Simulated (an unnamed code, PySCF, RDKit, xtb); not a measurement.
# Which structure has the formula C2H5AlCl?, part 2 of 2

Only the formula C2H5AlCl is given (odd number of electrons). Aim: find the structure of lowest free energy at 298.15 K, then its properties.

xtb, the unnamed code and PySCF; isolated molecules. Earlier steps stand in the parts before.

## 12. c693b at CCSD(T)/def2-SVP

The input, input.yaml:

```yaml
crystal:
  periodic: [false, false, false]
  atoms:
    - {symbol: C, position_ang: [0.018886, 2.628016, 1.258319]}
    - {symbol: C, position_ang: [-0.719522, 2.664179, -0.073335]}
    - {symbol: Al, position_ang: [0.347047, 2.980209, -1.715731]}
    - {symbol: Cl, position_ang: [-0.760216, 3.004090, -3.536203]}
    - {symbol: H, position_ang: [0.540797, 3.576096, 1.463835]}
    - {symbol: H, position_ang: [-0.666492, 2.446758, 2.102656]}
    - {symbol: H, position_ang: [0.780125, 1.832178, 1.283805]}
    - {symbol: H, position_ang: [-1.259346, 1.717639, -0.265579]}
    - {symbol: H, position_ang: [-1.496860, 3.451552, -0.086459]}
basis:
  gaussian:
    orbitals: def2-SVP
scf:
  omitted_lower_state_checks: [cluster_reference]
magnetization:
  spin_polarized: true
  initial_magnetization: 1
correlation:
  method: ccsd_t
  frozen_orbitals: {Al: 5, H: 0, C: 1, Cl: 5}
```

Started as:

```
dft run input.yaml --threads 2 --pin off --max-ram 4350MiB --events-out events.jsonl --progress --plain --runs-dir runs
```

Output (excerpt; [...] marks lines left out):

```text
Warning: RAYON_NUM_THREADS=2 ignored (pool sized by the plan → 2); use --threads N
Functional definition: HF
  name "HF"
[...]
872 factors; integrals over basis functions are off by at most 1.5e-3 eV
[...]
mean field -21220.31496124 eV, -779.8321911794 hartree, gradient 3.0e-6 eV, S^2 0.756792; 0 other end points of the search recorded, 0 dependent functions left out
12 core orbitals not correlated: weight in the atoms' cores, before any rotation towards them, 1.000 or more for the frozen orbitals, at most 0.000 for the correlated occupied ones
reference -21220.31496124 eV, -779.8321911794 hartree; 12, 11 occupied and 65, 66 virtual orbitals, 872 factors
second order -12.63107334 eV of doubles, -0.00000000 eV of singles
cycle   1  -13.53392699 eV  change   -9.0e-1 eV  update   7.5e-2
[...]
cycle  10  -13.93060652 eV  change    2.7e-6 eV  update   1.7e-5
perturbative correction -0.37639475 eV, -0.0138322519 hartree
Total energy: -21234.62196251 eV, -780.3579637784 hartree
Checks for a lower state left out: cluster_reference
```

Wall time 11 s (2 threads of Arm Neoverse V1, shared host).

## 13. Putting it together

Energies in kcal/mol from c850b; G adds the thermal terms to the CCSD(T)/def2-SVP + MP2/def2-TZVPP - MP2/def2-SVP energy. The columns left of the relaxed level are at the tight-binding geometries.

```
label                SMILES     spin  GFN2-xTB  HF/STO-3G  r2SCAN-D4/def2-SVP  PBE0-D3(BJ)/def2-SVP  HF/def2-SVP  MP2/def2-SVP  CCSD(T)/def2-SVP + MP2/def2-TZVPP - MP2/def2-SVP    G  share at equilibrium     T1
c850b  [CH2][Al]([CH3])[Cl]  doublet       0.0        0.0                 0.0                   0.0          0.0           0.0                                               0.0  0.0                64.0 %  0.010
c693c        C[CH2][Al][Cl]  doublet     -19.1       15.3                -1.8                  -6.3          3.7          -6.2                                              -2.8  0.5                27.0 %  0.012
c693b        C[CH2][Al][Cl]  doublet     -19.8       15.2                -1.7                  -6.2          3.5          -6.0                                              -2.7  1.2                 9.0 %  0.012
```

Lowest found: c850b, `[CH2][Al]([CH3])[Cl]`, a doublet of point group Cs. Bond lengths: C1–Al3 1.922 Å, C2–Al3 1.943 Å, Al3–Cl4 2.119 Å, C1–H5 1.099 Å, C1–H6 1.098 Å, C2–H7 1.103 Å, C2–H8 1.101 Å, C2–H9 1.103 Å. Some angles: C1–Al3–C2 125.5°, C1–Al3–Cl4 116.3°, C2–Al3–Cl4 118.2°, Al3–C1–H5 124.0°, Al3–C1–H6 123.8°, Al3–C2–H7 110.8°, Al3–C2–H8 112.6°, Al3–C2–H9 110.8°, H5–C1–H6 112.2°, H7–C2–H8 108.0°.

```xyz
9

C     0.1988    1.3512    1.6446
C     0.5500   -2.0645    1.7624
Al    0.1025   -0.4020    0.8624
Cl   -0.5493   -0.4965   -1.1513
H     0.5199    1.5458    2.6772
H    -0.0612    2.2744    1.1097
H    -0.3154   -2.7478    1.7770
H     0.8762   -1.9072    2.8024
H     1.3571   -2.5940    1.2292
```

## 14. Density, orbitals and dipole (PBE0/def2-TZVPD)

The input, input.yaml:

```yaml
crystal:
  periodic: [false, false, false]
  atoms:
    - {symbol: C, position_ang: [0.198774, 1.351247, 1.644559]}
    - {symbol: C, position_ang: [0.550028, -2.064464, 1.762392]}
    - {symbol: Al, position_ang: [0.102504, -0.401959, 0.862359]}
    - {symbol: Cl, position_ang: [-0.549259, -0.496491, -1.151251]}
    - {symbol: H, position_ang: [0.519947, 1.545834, 2.677236]}
    - {symbol: H, position_ang: [-0.061176, 2.274443, 1.109662]}
    - {symbol: H, position_ang: [-0.315412, -2.747753, 1.776989]}
    - {symbol: H, position_ang: [0.876197, -1.907157, 2.802359]}
    - {symbol: H, position_ang: [1.357114, -2.594045, 1.229226]}
basis:
  gaussian:
    orbitals: def2-TZVPD
hamiltonian:
  xc: {name: PBE0}
output: {forces: true, orbitals: {seedname: orbitals}}
magnetization:
  spin_polarized: true
  initial_magnetization: 1
```

Started as:

```
dft run input.yaml --threads 2 --pin off --max-ram 4350MiB --events-out events.jsonl --progress --plain --runs-dir runs
```

Output (excerpt; [...] marks lines left out):

```text
Warning: RAYON_NUM_THREADS=2 ignored (pool sized by the plan → 2); use --threads N
Functional definition: PBE0
  name "PBE0"
[...]
1205 factors; their error is unknown
[...]
mean field -21267.41564586 eV, -781.5631094131 hartree, gradient 2.2e-5 eV, S^2 0.753981; 0 other end points of the search recorded, 0 dependent functions left out
[...]
reference -21267.41569268 eV, -781.5631111337 hartree; 24, 23 occupied and 184, 185 virtual orbitals, 1205 factors
[...]
Atom 4 at     0.519947     1.545834     2.677236 Å, force    -0.095692    -0.057218    -0.307182 eV/Å
Atom 5 at    -0.061176     2.274443     1.109662 Å, force     0.079163    -0.274990     0.164780 eV/Å
Atom 6 at    -0.315412    -2.747753     1.776989 Å, force     0.213085     0.169001    -0.002330 eV/Å
Atom 7 at     0.876197    -1.907157     2.802359 Å, force    -0.083529    -0.033419    -0.264275 eV/Å
Atom 8 at     1.357114    -2.594045     1.229226 Å, force    -0.198310     0.131409     0.132342 eV/Å
Dipole moment:     0.137042     0.039461     0.428946 e Å
```

Wall time 11 s (2 threads of Arm Neoverse V1, shared host); peak memory 0.64 GiB.

## 15. Frequencies after a tight-binding relaxation (GFN2-xTB)

The input, start.xyz:

```xyz
9
c850b
C      0.198774     1.351247     1.644559
C      0.550028    -2.064464     1.762392
Al     0.102504    -0.401959     0.862359
Cl    -0.549259    -0.496491    -1.151251
H      0.519947     1.545834     2.677236
H     -0.061176     2.274443     1.109662
H     -0.315412    -2.747753     1.776989
H      0.876197    -1.907157     2.802359
H      1.357114    -2.594045     1.229226
```

Started as:

```
xtb start.xyz --gfn 2 --ohess tight --uhf 1
```

Output (excerpt; [...] marks lines left out):

```text
[...]
         ::                     SUMMARY                     ::
         :::::::::::::::::::::::::::::::::::::::::::::::::::::
         :: total energy             -12.412490426996 Eh    ::
         :: gradient norm              0.000324327867 Eh/a0 ::
         :: HOMO-LUMO gap              3.683555616458 eV    ::
         ::.................................................::
         :: SCC energy               -12.530288398323 Eh    ::
         :: -> isotropic ES            0.032779429012 Eh    ::
         :: -> anisotropic ES          0.001360953891 Eh    ::
         :: -> anisotropic XC          0.000848495699 Eh    ::
         :: -> dispersion             -0.004186415781 Eh    ::
         :: repulsion energy           0.117797971327 Eh    ::
         :: add. restraining           0.000000000000 Eh    ::
         :: total charge              -0.000000000000 e     ::
         :::::::::::::::::::::::::::::::::::::::::::::::::::::
[...]
          | TOTAL ENERGY              -12.412490427080 Eh   |
          | TOTAL ENTHALPY            -12.347068991930 Eh   |
          | TOTAL FREE ENERGY         -12.387466127989 Eh   |
          | GRADIENT NORM               0.000323976123 Eh/α |
[...]
```

## 16. The cation at the same geometry (PBE0/def2-TZVPD)

Changes to input.yaml since step 14:

```diff
@@ -15,7 +15,4 @@
     orbitals: def2-TZVPD
+total_charge: 1
 hamiltonian:
   xc: {name: PBE0}
-output: {forces: true, orbitals: {seedname: orbitals}}
-magnetization:
-  spin_polarized: true
-  initial_magnetization: 1
```

Started as:

```
dft run input.yaml --threads 2 --pin off --max-ram 4350MiB --events-out events.jsonl --progress --plain --runs-dir runs
```

Output (excerpt; [...] marks lines left out):

```text
Warning: RAYON_NUM_THREADS=2 ignored (pool sized by the plan → 2); use --threads N
Functional definition: PBE0
  name "PBE0"
[...]
1205 factors; their error is unknown
[...]
mean field -21257.66842251 eV, -781.2049055621 hartree, gradient 1.2e-5 eV, S^2 0.000000; 3 other end points of the search recorded, 0 dependent functions left out
reference -21257.66846366 eV, -781.2049070742 hartree; 23, 23 occupied and 185, 185 virtual orbitals, 1205 factors
Total energy: -21257.66846366 eV, -781.2049070742 hartree
```

Run time: 8.7 s. Hardware: 2 threads of Arm Neoverse V1, shared host.

Difference from the parent: 9.75 eV. Only this spin of the product was run; a higher spin can lie lower.

## 17. The anion at the same geometry (PBE0/def2-TZVPD)

Changes to input.yaml since step 16:

```diff
@@ -13,6 +13,5 @@
 basis:
-  gaussian:
-    orbitals: def2-TZVPD
-total_charge: 1
-hamiltonian:
-  xc: {name: PBE0}
+  gaussian: {orbitals: def2-TZVPD}
+hamiltonian: {xc: pbe0}
+total_charge: -1
+scf: {lower_state_search: off}
```

Started as:

```
dft run input.yaml --threads 2 --pin off --max-ram 4350MiB --events-out events.jsonl --progress --plain --runs-dir runs
```

Output (excerpt; [...] marks lines left out):

```text
Warning: RAYON_NUM_THREADS=2 ignored (pool sized by the plan → 2); use --threads N
Functional definition: PBE0
  name "PBE0"
[...]
1205 factors; their error is unknown
[...]
mean field -21268.68501376 eV, -781.6097578233 hartree, gradient 7.9e-6 eV, S^2 0.000000; 0 other end points of the search recorded, 0 dependent functions left out
reference -21268.68506068 eV, -781.6097595475 hartree; 24, 24 occupied and 184, 184 virtual orbitals, 1205 factors
Total energy: -21268.68506068 eV, -781.6097595475 hartree
Checks for a lower state left out: stability, starts, cluster_reference, orbital_swaps, neighbouring_geometries, increment
```

Wall time 3 s (2 threads of Arm Neoverse V1, shared host).

Parent less the species with the added electron: 1.27 eV.

## 18. The quartet at the same geometry (PBE0/def2-TZVPD)

Changes to input.yaml since step 17:

```diff
@@ -14,4 +14,3 @@
   gaussian: {orbitals: def2-TZVPD}
+magnetization: {spin_polarized: true, initial_magnetization: 3}
 hamiltonian: {xc: pbe0}
-total_charge: -1
-scf: {lower_state_search: off}
```

Started as:

```
dft run input.yaml --threads 2 --pin off --max-ram 4350MiB --events-out events.jsonl --progress --plain --runs-dir runs
```

Output (excerpt; [...] marks lines left out):

```text
Warning: RAYON_NUM_THREADS=2 ignored (pool sized by the plan → 2); use --threads N
Functional definition: PBE0
  name "PBE0"
[...]
1205 factors; their error is unknown
[...]
mean field -21261.36128346 eV, -781.3406156990 hartree, gradient 1.8e-5 eV, S^2 3.761458; 5 other end points of the search recorded, 0 dependent functions left out
reference -21261.36133136 eV, -781.3406174592 hartree; 25, 22 occupied and 183, 186 virtual orbitals, 1205 factors
Total energy: -21261.36133136 eV, -781.3406174592 hartree
```

Wall time 63 s (2 threads of Arm Neoverse V1, shared host); peak memory 0.89 GiB.

It lies 6.05 eV above the doublet.

## 19. Stability of the SCF solution (PBE0/def2-SVP)

The input, calc.py:

```python
from pyscf import gto, dft

molecule = gto.M(
    atom='''
C      0.198774     1.351247     1.644559
C      0.550028    -2.064464     1.762392
Al     0.102504    -0.401959     0.862359
Cl    -0.549259    -0.496491    -1.151251
H      0.519947     1.545834     2.677236
H     -0.061176     2.274443     1.109662
H     -0.315412    -2.747753     1.776989
H      0.876197    -1.907157     2.802359
H      1.357114    -2.594045     1.229226
''',
    charge=0,
    basis='def2-svp',
    max_memory=3100,
    verbose=3,
    spin=1,
)

mf = dft.UKS(molecule, xc='pbe0')
mf = mf.density_fit(auxbasis='def2-universal-jkfit')
mf.max_cycle = 100
mf.grids.level = 3
mf.kernel()
if not mf.converged:
    mf = mf.newton().run(mf.mo_coeff, mf.mo_occ)

etot = mf.e_tot
print('E = %.10f Eh' % etot)
mo_i, mo_e, stable_i, stable_e = mf.stability(internal=True, external=True, return_status=True)
print('stable: internal', stable_i, 'external', stable_e)
```

Started as:

```
OMP_NUM_THREADS=2 python calc.py
```

Output:

```text
WARN: HOMO -0.230936292870519 >= LUMO -0.230936292870518

converged SCF energy = -781.232246211396  <S^2> = 0.75332331  2S+1 = 2.0033206
E = -781.2322462114 Eh
<class 'pyscf.df.df_jk.DFUKS'> wavefunction is stable in the internal stability analysis
<class 'pyscf.df.df_jk.DFUKS'> wavefunction is stable in the real -> complex stability analysis
<class 'pyscf.df.df_jk.DFUKS'> wavefunction has an UHF/UKS -> GHF/GKS instability
stable: internal True external False
```

The stability test raises a flag; for an open shell a flag towards a general spinor solution can be the free rotation of the spin.

## 20. Summary of results

The summary covers parts 1 to 2.

```
                                                       quantity                                                                                value
                                         lowest structure found                                                    [CH2][Al]([CH3])[Cl], doublet, Cs
                                                  next finalist                                    C[CH2][Al][Cl], doublet, 0.5 kcal/mol higher in G
                      share at equilibrium, among the finalists                                                                               64.0 %
                                                         funnel  57 starts, 34 minima at GFN2-xTB, 14 screening runs, 1 rescued, 6 relaxed, 3 ranked
harmonic wavenumbers, lowest and highest (PBE0-D3(BJ)/def2-SVP)                                                                     35 and 3228 cm⁻¹
                            rotational constants, same geometry                                                          0.1751, 0.1034, 0.0658 cm⁻¹
                                dipole moment (PBE0/def2-TZVPD)                                                                               2.17 D
           HOMO energy (highest over α and β) (PBE0/def2-TZVPD)                                                                             -7.37 eV
            LUMO energy (lowest over α and β) (PBE0/def2-TZVPD)                                                                             -2.91 eV
             vertical ionisation energy (to the singlet cation)                                                                              9.75 eV
                                     vertical electron affinity                                                                              1.27 eV
                                  vertical quartet less doublet                                                                             +6.05 eV
```

In words: The lowest structure found is `[CH2][Al]([CH3])[Cl]`. Its margin of 0.5 kcal/mol is inside the likely error of CCSD(T)/def2-SVP + MP2/def2-TZVPP - MP2/def2-SVP with harmonic terms (about 1 kcal/mol), so the order of the first two is not settled. The thermal terms turn the order: in electronic energy alone `C[CH2][Al][Cl]` is lowest. With modes this soft, harmonic terms can't settle so small a difference. HF/STO-3G and HF/def2-SVP already put its bonding pattern lowest among the structures in one piece; GFN2-xTB favours the doublet [Cl][AlH]1[CH2][CH2]1 ‡ (c824c, not a finalist); r2SCAN-D4/def2-SVP, PBE0-D3(BJ)/def2-SVP and MP2/def2-SVP favour the doublet C[CH2][Al][Cl]. The stability test raises a flag; for an open shell a flag towards a general spinor solution can be the free rotation of the spin. Lowest found is not proven lowest: the search is finite, and each finalist counts with one conformer. Patterns outside the rules of the enumeration were met only by chance.

‡ marks the bonded skeleton alone, with all bonds drawn single: no Lewis structure was assigned that passes a check against the bond lengths.
